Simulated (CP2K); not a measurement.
# C4H10Si (SMILES C=C[SiH](C)C), step by step, part 2 of 3

CP2K 2026.2. Earlier steps stand in the parts before.

### Step 4. The doublet anion: a structure relaxation at PM6 (run 3)

run.inp

```
&GLOBAL
  PROJECT_NAME run
  RUN_TYPE GEO_OPT
  PRINT_LEVEL LOW
&END GLOBAL

! ionic moves
&MOTION
  &GEO_OPT
    OPTIMIZER BFGS
    MAX_ITER 100
    MAX_FORCE 4.5E-04
    RMS_FORCE 3.0E-04
  &END GEO_OPT
  ! extra output
  &PRINT
    &TRAJECTORY
      &EACH
        GEO_OPT 1
      &END EACH
    &END TRAJECTORY
    &FORCES ON
      &EACH
        GEO_OPT 1
      &END EACH
    &END FORCES
    &RESTART OFF
    &END RESTART
    &RESTART_HISTORY OFF
    &END RESTART_HISTORY
  &END PRINT
&END MOTION

&FORCE_EVAL
  METHOD QS
  &DFT
    CHARGE -1
    MULTIPLICITY 2
    UKS T
    ! Quickstep
    &QS
      METHOD PM6
      EPS_DEFAULT 1.0E-10
      &SE
        &COULOMB
          CUTOFF [angstrom] 50
          RC_RANGE [angstrom] 0
        &END COULOMB
        &EXCHANGE
          CUTOFF [angstrom] 50
          RC_RANGE [angstrom] 0
        &END EXCHANGE
      &END SE
    &END QS
    ! cluster boundary conditions
    &POISSON
      PERIODIC NONE
      POISSON_SOLVER ANALYTIC
    &END POISSON
    &SCF
      SCF_GUESS ATOMIC
      EPS_SCF 1.0E-07
      MAX_SCF 100
      ADDED_MOS 8
      &DIAGONALIZATION
        ALGORITHM STANDARD
      &END DIAGONALIZATION
      &MIXING
        METHOD DIRECT_P_MIXING
        ALPHA 0.4
      &END MIXING
    &END SCF
    &PRINT
      &MOMENTS
        PERIODIC F
        REFERENCE COM
        MAX_MOMENT 1
      &END MOMENTS
      &MULLIKEN OFF
      &END MULLIKEN
      &HIRSHFELD OFF
      &END HIRSHFELD
    &END PRINT
  &END DFT
  &SUBSYS
    ! box in angstrom
    &CELL
      ABC [angstrom] 15.5 14.3 13.6
      PERIODIC NONE
    &END CELL
    &COORD
      C      5.930366     5.785808     6.666421
      C      6.881408     6.125938     7.533896
      Si     8.465742     7.014425     7.120544
      C      9.509834     5.989613     5.968183
      C      8.111368     8.700483     6.412958
      H      5.970668     5.990754     5.603191
      H      5.021978     5.267664     6.952612
      H      6.763184     5.878768     8.600854
      H      9.196831     7.184953     8.382527
      H      9.715442     4.998581     6.403736
      H     10.478022     6.473745     5.770176
      H      9.017250     5.825614     4.999146
      H      7.548856     8.643006     5.470104
      H      9.041275     9.253211     6.210188
      H      7.513025     9.301419     7.116656
    &END COORD
  &END SUBSYS
&END FORCE_EVAL
```

Command:

```sh
$ OMP_NUM_THREADS=1 cp2k.psmp -i run.inp -o run.out
```

Standard output:

```text
CP2K| version string:                                       CP2K version 2026.2
 CP2K| Input file name                                                   run.inp

 GLOBAL| Basis set file name                                           BASIS_SET
 GLOBAL| Potential file name                                           POTENTIAL
 GLOBAL| Coordinate file name                                      __STD_INPUT__
 GLOBAL| Method name                                                        CP2K
 GLOBAL| Project name                                                        run
 GLOBAL| Run type                                                        GEO_OPT
 GLOBAL| FFT library                                                       FFTW3
 GLOBAL| Diagonalization library                                       ScaLAPACK
 GLOBAL| Global print level                                                  LOW
 GLOBAL| Total number of message passing processes                             1
 GLOBAL| Number of threads for this process                                    1
 GLOBAL| CPU model name                                                  UNKNOWN

 GENERATE|  Preliminary Number of Bonds generated:                             0
 GENERATE|  Achieved consistency in connectivity generation.

                                   2008 - 2015

 SEMIEMPIRICAL|                             Coulomb Integral cutoff/taper values
 SEMIEMPIRICAL| Cutoff [a.u.]                                             94.486
 SEMIEMPIRICAL| Taper  [a.u.]                                             94.486
 SEMIEMPIRICAL| Range  [a.u.]                                              0.000

 SEMIEMPIRICAL|                            Exchange Integral cutoff/taper values
 SEMIEMPIRICAL| Cutoff [a.u.]                                             94.486
 SEMIEMPIRICAL| Taper  [a.u.]                                             94.486
 SEMIEMPIRICAL| Range  [a.u.]                                              0.000

 TOTAL NUMBERS AND MAXIMUM NUMBERS

  Total number of            - Atomic kinds:                                   3
                             - Atoms:                                         15
                             - Shell sets:                                    21
                             - Shells:                                        21
                             - Primitive Cartesian functions:                126
                             - Cartesian basis functions:                     36
                             - Spherical basis functions:                     35

  Maximum angular momentum of the orbital basis functions:                     2

 SCF PARAMETERS         Density guess:                                    ATOMIC
                        --------------------------------------------------------
                        max_scf:                                             100
                        max_scf_history:                                       0
                        max_diis:                                              4
                        --------------------------------------------------------
                        eps_scf:                                        1.00E-07
                        eps_scf_history:                                0.00E+00
                        eps_diis:                                       1.00E-01
                        eps_eigval:                                     1.00E-05
                        --------------------------------------------------------
                        level_shift [a.u.]:                             0.000000
                        added MOs                                         8    8
                        --------------------------------------------------------
                        Mixing method:                           DIRECT_P_MIXING
                        --------------------------------------------------------
                        No outer SCF

 BFGS| Use rational function optimization for step estimation:                NO
 BFGS| Use model Hessian for initial guess:                                  YES
 BFGS| Restart Hessian:                                                       NO
 BFGS| Trust radius:                                                       0.472

 *******************************************************************************
 ***                     STARTING GEOMETRY OPTIMIZATION                      ***
 ***                                   BFGS                                  ***
 *******************************************************************************

 Extrapolation method: initial_guess

 Spin 1

 Number of electrons:                                                         16
 Number of occupied orbitals:                                                 16
 Number of molecular orbitals:                                                24

 Spin 2

 Number of electrons:                                                         15
 Number of occupied orbitals:                                                 15
 Number of molecular orbitals:                                                23

 Number of orbital functions:                                                 35
 Number of independent orbital functions:                                     35

 SCF WAVEFUNCTION OPTIMIZATION

[... 45 lines left out ...]
 SE_DIPOLE| Dipole type                                             non-periodic
[... 69 lines left out ...]
  Total energy [eV]:                                         -699.31541509954025
[... 24 lines left out ...]
 OPT| Convergence limit for maximum step size                       0.0030000000
[... 12 lines left out ...]
 OPT| RMS gradient is converged                                               NO
[... 62 lines left out ...]
 SE_DIPOLE| Moment [Debye]         -2.32028546      -1.43984871       1.49641682
[... 25 lines left out ...]
 OPT| Convergence limit for maximum gradient                        0.0004500000
[... 61 lines left out ...]
  Heat of formation [kcal/mol]:                               -16.79759413510933
[... 22 lines left out ...]
 OPT| Maximum step size is converged                                          NO
[... 38 lines left out ...]
  Step     Update method      Time    Convergence         Total energy    Change
[... 34 lines left out ...]
 SE_DIPOLE| Derivative [a.u.]       0.00000000       0.00000000       0.00000000
[... 25 lines left out ...]
 OPT| Maximum gradient is converged                                           NO
[... 62 lines left out ...]
 SE_DIPOLE| Dipole type                                             non-periodic
[... 23 lines left out ...]
 OPT| Convergence limit for RMS step size                           0.0015000000
[... 56 lines left out ...]
  *** SCF run converged in    18 steps ***
[... 21 lines left out ...]
 OPT| Total energy [hartree]                                      -25.7017285429
[... 21 lines left out ...]
 OPT| Convergence limit for RMS gradient                            0.0003000000
[... 60 lines left out ...]
 SE_DIPOLE| Moment [a.u.]          -0.94313905      -0.57835675       0.57172964
[... 23 lines left out ...]
 OPT| RMS step size is converged                                              NO
[... 62 lines left out ...]
  Total energy [eV]:                                         -699.38692896769203
[... 24 lines left out ...]
 OPT| Convergence limit for maximum step size                       0.0030000000
[... 12 lines left out ...]
 OPT| RMS gradient is converged                                               NO
[... 66 lines left out ...]
 SE_DIPOLE| Moment [Debye]         -2.40643372      -1.48101697       1.48579708
[... 25 lines left out ...]
 OPT| Convergence limit for maximum gradient                        0.0004500000
[... 64 lines left out ...]
  Heat of formation [kcal/mol]:                               -17.26111452223678
[... 22 lines left out ...]
 OPT| Maximum step size is converged                                          NO
[... 38 lines left out ...]
  Step     Update method      Time    Convergence         Total energy    Change
[... 33 lines left out ...]
 SE_DIPOLE| Derivative [a.u.]       0.00000000       0.00000000       0.00000000
[... 25 lines left out ...]
 OPT| Maximum gradient is converged                                          YES
[... 61 lines left out ...]
 SE_DIPOLE| Dipole type                                             non-periodic
[... 23 lines left out ...]
 OPT| Convergence limit for RMS step size                           0.0015000000
[... 54 lines left out ...]
  *** SCF run converged in    16 steps ***
[... 21 lines left out ...]
 OPT| Total energy [hartree]                                      -25.7020824392
[... 21 lines left out ...]
 OPT| Convergence limit for RMS gradient                            0.0003000000
[... 70 lines left out ...]
 SE_DIPOLE| Moment [a.u.]          -0.96244193      -0.58931959       0.57077937
[... 23 lines left out ...]
 OPT| RMS step size is converged                                              NO
[... 60 lines left out ...]
  Total energy [eV]:                                         -699.38982939704795
[... 24 lines left out ...]
 OPT| Convergence limit for maximum step size                       0.0030000000
[... 12 lines left out ...]
 OPT| RMS gradient is converged                                              YES
[... 59 lines left out ...]
 SE_DIPOLE| Moment [Debye]         -2.45047536      -1.49639848       1.42603592
[... 25 lines left out ...]
 OPT| Convergence limit for maximum gradient                        0.0004500000
[... 69 lines left out ...]
  Heat of formation [kcal/mol]:                               -17.29629904312862
[... 1 line left out ...]
 SE_DIPOLE| Dipole type                                             non-periodic
 SE_DIPOLE| Moment [a.u.]          -0.96351398      -0.58831279       0.56083179
 SE_DIPOLE| Moment [Debye]         -2.44900804      -1.49534182       1.42549209
 SE_DIPOLE| Derivative [a.u.]       0.00000000       0.00000000       0.00000000

 ENERGY| Total FORCE_EVAL ( QS ) energy [hartree]            -25.702109568341911

 OPT| **************************************************************************
 OPT| Step number                                                             17
 OPT| Optimization method                                                   BFGS
 OPT| Total energy [hartree]                                      -25.7021095683
 OPT| Effective energy change [hartree]                            -0.0000009908
 OPT| Predicted energy change [hartree]                            -0.0000008045
 OPT| Scaling factor                                                0.0000000000
 OPT| Step size                                                     0.0026864693
 OPT| Trust radius                                                  0.4724315332
 OPT| Decrease in energy                                                     YES
 OPT| Used time [s]                                                        0.095
 OPT|
 OPT| Maximum step size                                             0.0026864693
 OPT| Convergence limit for maximum step size                       0.0030000000
 OPT| Maximum step size is converged                                         YES
 OPT|
 OPT| RMS step size                                                 0.0010639256
 OPT| Convergence limit for RMS step size                           0.0015000000
 OPT| RMS step size is converged                                             YES
 OPT|
 OPT| Maximum gradient                                              0.0000767025
 OPT| Convergence limit for maximum gradient                        0.0004500000
 OPT| Maximum gradient is converged                                          YES
 OPT|
 OPT| RMS gradient                                                  0.0000322657
 OPT| Convergence limit for RMS gradient                            0.0003000000
 OPT| RMS gradient is converged                                              YES
 OPT| **************************************************************************
 OPT| Estimated peak process memory after this step [MiB]                    140

 *******************************************************************************
 ***                    GEOMETRY OPTIMIZATION COMPLETED                      ***
 *******************************************************************************

 write_final_structure: Optimization converged, writing XYZ file gladly:
  run-FINAL-1_17.xyz

 write_final_structure: Optimization converged, writing CIF file gladly:
  run-FINAL-1_17.cif

 write_final_structure: Done!

                    Reevaluating energy at the minimum

 Extrapolation method: ASPC

 Spin 1

 Number of electrons:                                                         16
 Number of occupied orbitals:                                                 16
 Number of molecular orbitals:                                                24

 Spin 2

 Number of electrons:                                                         15
 Number of occupied orbitals:                                                 15
 Number of molecular orbitals:                                                23

 Number of orbital functions:                                                 35
 Number of independent orbital functions:                                     35

 SCF WAVEFUNCTION OPTIMIZATION

  Step     Update method      Time    Convergence         Total energy    Change
  ------------------------------------------------------------------------------
     1 P_Mix/Diag. 0.40E+00    0.0     0.00039347       -25.7021074684 -2.57E+01
     2 P_Mix/Diag. 0.40E+00    0.0     0.00030440       -25.7021080402 -5.72E-07
     3 DIIS/Diag.  0.46E-04    0.0     0.00040995       -25.7021084922 -4.52E-07
     4 DIIS/Diag.  0.48E-05    0.0     0.00000749       -25.7021095667 -1.07E-06
     5 DIIS/Diag.  0.82E-05    0.0     0.00001754       -25.7021095638  2.93E-09
     6 DIIS/Diag.  0.83E-06    0.0     0.00000382       -25.7021095683 -4.47E-09
     7 DIIS/Diag.  0.24E-06    0.0     0.00000098       -25.7021095683 -6.00E-11
     8 DIIS/Diag.  0.19E-06    0.0     0.00000060       -25.7021095683 -2.72E-12
     9 DIIS/Diag.  0.15E-06    0.0     0.00000008       -25.7021095683 -9.59E-13

  *** SCF run converged in     9 steps ***

  Core-core repulsion energy [eV]:                           2071.49342711724739
  Core Hamiltonian energy [eV]:                             -1130.15749220994485
  Two-electron integral energy [eV]:                        -3281.45180858936237
  Electronic energy [eV]:                                   -2770.88339650462603

  Total energy [eV]:                                         -699.38996938737876

  Atomic reference energy [eV]:                               698.63993093218676
  Heat of formation [kcal/mol]:                               -17.29629904210311

 SE_DIPOLE| Dipole type                                             non-periodic
 SE_DIPOLE| Moment [a.u.]          -0.96351922      -0.58831685       0.56083210
 SE_DIPOLE| Moment [Debye]         -2.44902134      -1.49535213       1.42549289
 SE_DIPOLE| Derivative [a.u.]       0.00000000       0.00000000       0.00000000

 ENERGY| Total FORCE_EVAL ( QS ) energy [hartree]            -25.702109568340390

 MEMORY| Estimated peak process memory [MiB]                                 140

 -------------------------------------------------------------------------------
 -                                                                             -
 -                                T I M I N G                                  -
 -                                                                             -
 -------------------------------------------------------------------------------
 SUBROUTINE                       CALLS  ASD         SELF TIME        TOTAL TIME
                                MAXIMUM       AVERAGE  MAXIMUM  AVERAGE  MAXIMUM
 CP2K                                 1  1.0    0.002    0.002    1.440    1.440
 cp_geo_opt                           1  2.0    0.000    0.000    1.433    1.433
 geoopt_bfgs                          1  3.0    0.004    0.004    1.433    1.433
 cp_eval_at                          19  4.0    0.003    0.003    1.414    1.414
 qs_forces                           18  5.0    0.001    0.001    1.375    1.375
 qs_energies                         19  5.9    0.001    0.001    1.330    1.330
 scf_env_do_scf                      19  6.9    0.001    0.001    1.259    1.259
 scf_env_do_scf_inner_loop          359  8.0    0.019    0.019    1.258    1.258
 qs_scf_new_mos                     359  9.0    0.004    0.004    0.888    0.888
 calculate_dm_sparse                754 10.0    0.003    0.003    0.538    0.538
 cp_dbcsr_plus_fm_fm_t              754 11.0    0.008    0.008    0.532    0.532
 dbcsr_multiply_generic             754 12.0    0.023    0.023    0.405    0.405
 rebuild_ks_matrix                  377  9.8    0.001    0.001    0.335    0.335
 build_se_fock_matrix               377 10.8    0.005    0.005    0.334    0.334
 qs_ks_update_qs_env                359  9.0    0.001    0.001    0.306    0.306
 -------------------------------------------------------------------------------

 -------------------------------------------------------------------------------
```

It took 1.7 s on 1 thread of Arm Neoverse V1, shared host.

Step by step:

```tsv
step	energy from the first frame kept (eV)	largest force (eV/Å)
1	0.0000	1.9494
2	-0.0489	0.2027
3	-0.0529	0.0806
4	-0.0556	0.1056
5	-0.0593	0.1839
6	-0.0642	0.1908
7	-0.0688	0.1483
8	-0.0715	0.0631
9	-0.0727	0.0423
10	-0.0730	0.0327
11	-0.0733	0.0254
12	-0.0735	0.0266
13	-0.0738	0.0371
14	-0.0741	0.0352
15	-0.0744	0.0316
16	-0.0745	0.0172
17	-0.0746	0.0047
18	-0.0746	0.0047
```

After the run. Bond lengths: C1–C2 1.395 Å, C2–Si3 1.761 Å, Si3–C4 1.897 Å, Si3–C5 1.897 Å, C1–H6 1.066 Å, C1–H7 1.066 Å, C2–H8 1.098 Å, Si3–H9 1.474 Å, C4–H10 1.095 Å, C4–H11 1.090 Å, C4–H12 1.095 Å, C5–H13 1.095 Å, C5–H14 1.090 Å, C5–H15 1.095 Å. Some angles: C1–C2–Si3 129.6°, C2–Si3–C4 116.9°, C2–Si3–C5 116.8°, C4–Si3–C5 103.5°, C1–C2–H8 116.8°, Si3–C2–H8 113.6°, C2–C1–H6 122.8°, C2–C1–H7 121.7°, C2–Si3–H9 107.8°, C4–Si3–H9 105.3°.

(Part 2 of 3 ends here.)
